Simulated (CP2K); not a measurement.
# GeH2O2 (SMILES [OH][Ge][OH]) at PM6

What is the vertical singlet–triplet gap of GeH2O2 at PM6? 

The results are computed with CP2K 2026.2.

6 further runs of the same task are left out: 6 set aside as unsound or not needed.

## 1. The system as given

GeH2O2: 5 atoms, total charge 0, spin state singlet. As SMILES, `[OH][Ge][OH]`. The coordinates come from a PBE0-D4/def2-TZVP relaxation. This is one conformer, not always the lowest.

Bond lengths: O1–Ge2 1.790 Å, Ge2–O3 1.790 Å, O1–H4 0.961 Å, O3–H5 0.961 Å. Angles: O1–Ge2–O3 102.4°, Ge2–O1–H4 118.8°, Ge2–O3–H5 118.8°.

## 2. A single-point energy at PM6

Contents of job.inp:

```
&global
    project_name job
    run_type ENERGY
    print_level MEDIUM
&end global
&force_eval
    method QS
    &dft
        charge 0
        multiplicity 1
        &qs
            method PM6
            eps_default 1.0E-10
            &se
                &coulomb
                    cutoff [angstrom] 50
                    rc_range [angstrom] 0
                &end coulomb
                &exchange
                    cutoff [angstrom] 50
                    rc_range [angstrom] 0
                &end exchange
            &end se
        &end qs
        &poisson
            periodic NONE
            poisson_solver ANALYTIC
        &end poisson
        &scf
            scf_guess ATOMIC
            eps_scf 1.0E-07
            max_scf 150
            added_mos 4
            &diagonalization
                algorithm STANDARD
            &end diagonalization
            &mixing
                method DIRECT_P_MIXING
                alpha 0.4
            &end mixing
        &end scf
        &print
            &moments
                periodic F
                reference COM
                max_moment 1
            &end moments
            &mo ON
                energies T
                occupation_numbers T
                ndigits 6
                &each
                    qs_scf 0
                &end each
                add_last NUMERIC
            &end mo
            &hirshfeld OFF
            &end hirshfeld
        &end print
    &end dft
    &subsys
        &cell
            abc [angstrom] 12.7 11.4 11.8
            periodic NONE
        &end cell
        &coord
            SCALED T
            O    0.39340945   0.50640351   0.47251695
            Ge   0.47408661   0.43655263   0.57698305
            O    0.59993701   0.50264912   0.55282203
            H    0.42491339   0.56344737   0.42301695
            H    0.60659055   0.56014912   0.49366102
        &end coord
    &end subsys
&end force_eval
```

Started as:

```sh
$ OMP_NUM_THREADS=1 cp2k.psmp -i job.inp -o job.out
```

The program printed:

```text
CP2K| version string:                                       CP2K version 2026.2
[...]
 GLOBAL| Method name                                                        CP2K
[...]
 GLOBAL| Run type                                                         ENERGY
[...]
                             - Atoms:                                          5
[...]
                             - Spherical basis functions:                     14
[...]
 Number of electrons:                                                         18
[...]
     1 P_Mix/Diag. 0.40E+00    0.0     0.82140696       -22.0712966570 -2.21E+01
[...]
    16 DIIS/Diag.  0.41E-07    0.0     0.00000007       -25.4142927834 -3.69E-13
  *** SCF run converged in    16 steps ***
  Core-core repulsion energy [eV]:                            701.74869514946261
  Core Hamiltonian energy [eV]:                             -1184.27882558851320
  Two-electron integral energy [eV]:                         -418.05589186671443
  Electronic energy [eV]:                                   -1393.30677152187036
  Total energy [eV]:                                         -691.55807637240775
  Atomic reference energy [eV]:                               686.98619574160386
  Heat of formation [kcal/mol]:                              -105.43008032159010
[...]
 SE_DIPOLE| Moment [Debye]         -0.25164607      -0.67331497       0.66672866
 SE_DIPOLE| Derivative [a.u.]       0.00000000       0.00000000       0.00000000
 ENERGY| Total FORCE_EVAL ( QS ) energy [hartree]            -25.414292783414766
[...]
```

Wall time 0.22 s (1 thread of Arm Neoverse V2, shared host).

## 3. The triplet at the same level

Contents of molecule.inp:

```
&FORCE_EVAL
  METHOD Quickstep
  &DFT
    CHARGE 0
    MULTIPLICITY 3
    UNRESTRICTED_KOHN_SHAM T
    &QS
      METHOD PM6
      EPS_DEFAULT 1.0E-10
      &SE
        &COULOMB
          CUTOFF [angstrom] 50
          RC_RANGE [angstrom] 0
        &END COULOMB
        &EXCHANGE
          CUTOFF [angstrom] 50
          RC_RANGE [angstrom] 0
        &END EXCHANGE
      &END SE
    &END QS
    &POISSON
      PERIODIC NONE
      POISSON_SOLVER ANALYTIC
    &END POISSON
    # SCF settings
    &SCF
      SCF_GUESS ATOMIC
      EPS_SCF 1.0E-07
      MAX_SCF 150
      ADDED_MOS 4
      &DIAGONALIZATION
        ALGORITHM STANDARD
      &END DIAGONALIZATION
      &MIXING
        METHOD DIRECT_P_MIXING
        ALPHA 0.4
      &END MIXING
    &END SCF
    &PRINT
      &MOMENTS
        PERIODIC F
        REFERENCE COM
        MAX_MOMENT 1
      &END MOMENTS
      &MO ON
        ENERGIES T
        OCCUPATION_NUMBERS T
        NDIGITS 6
        &EACH
          QS_SCF 0
        &END EACH
        ADD_LAST NUMERIC
      &END MO
      &HIRSHFELD OFF
      &END HIRSHFELD
    &END PRINT
  &END DFT
  &SUBSYS
    # box in angstrom
    &CELL
      ABC [angstrom] 12.7 11.4 11.8
      PERIODIC NONE
    &END CELL
    &COORD
      SCALED T
      O    0.39340945   0.50640351   0.47251695
      Ge   0.47408661   0.43655263   0.57698305
      O    0.59993701   0.50264912   0.55282203
      H    0.42491339   0.56344737   0.42301695
      H    0.60659055   0.56014912   0.49366102
    &END COORD
  &END SUBSYS
&END FORCE_EVAL

&GLOBAL
  PROJECT molecule
  RUN_TYPE ENERGY
  PRINT_LEVEL MEDIUM
&END GLOBAL
```

Started as:

```sh
$ OMP_NUM_THREADS=1 cp2k.psmp -i molecule.inp > molecule.out 2>&1
```

The program printed:

```text
CP2K| version string:                                       CP2K version 2026.2
[...]
 GLOBAL| Method name                                                        CP2K
[...]
 GLOBAL| Run type                                                         ENERGY
[...]
                             - Atoms:                                          5
[...]
                             - Spherical basis functions:                     14
[...]
 Number of electrons:                                                         10
[...]
     1 P_Mix/Diag. 0.40E+00    0.0     0.42405599       -22.0712966570 -2.21E+01
[...]
    22 DIIS/Diag.  0.82E-07    0.0     0.00000010       -25.2912814086 -1.03E-13
  *** SCF run converged in    22 steps ***
  Core-core repulsion energy [eV]:                            701.74869514946261
  Core Hamiltonian energy [eV]:                             -1174.64839062642227
  Two-electron integral energy [eV]:                         -430.62214231076763
  Electronic energy [eV]:                                   -1389.95946178180611
  Total energy [eV]:                                         -688.21076663234351
  Atomic reference energy [eV]:                               686.98619574160386
  Heat of formation [kcal/mol]:                               -28.23927783684582
[...]
 SE_DIPOLE| Moment [Debye]         -0.04435543      -0.11571471       0.11813167
 SE_DIPOLE| Derivative [a.u.]       0.00000000       0.00000000       0.00000000
 ENERGY| Total FORCE_EVAL ( QS ) energy [hartree]            -25.291281408553811
[...]
```

Wall time 0.24 s (1 thread of Arm Neoverse V2, shared host).

## 4. Results

At PM6:

| quantity | value |
| --- | --- |
| singlet: total energy | -25.41429 Eh |
| singlet: dipole moment | 0.98 D |
| singlet: HOMO energy | -9.75 eV |
| singlet: LUMO energy | -0.39 eV |
| singlet: HOMO–LUMO gap | 9.36 eV |
| singlet: heat of formation | -105.4 kcal/mol |
| triplet: total energy | -25.29128 Eh |
| triplet: dipole moment | 0.17 D |
| triplet: HOMO energy (highest over α and β) | -6.45 eV |
| triplet: LUMO energy (lowest over α and β) | -3.79 eV |
| triplet: heat of formation | -28.2 kcal/mol |
| vertical energy of the triplet above the singlet | 3.347 eV |

At this shape the triplet lies 3.35 eV (323 kJ/mol) above the singlet.
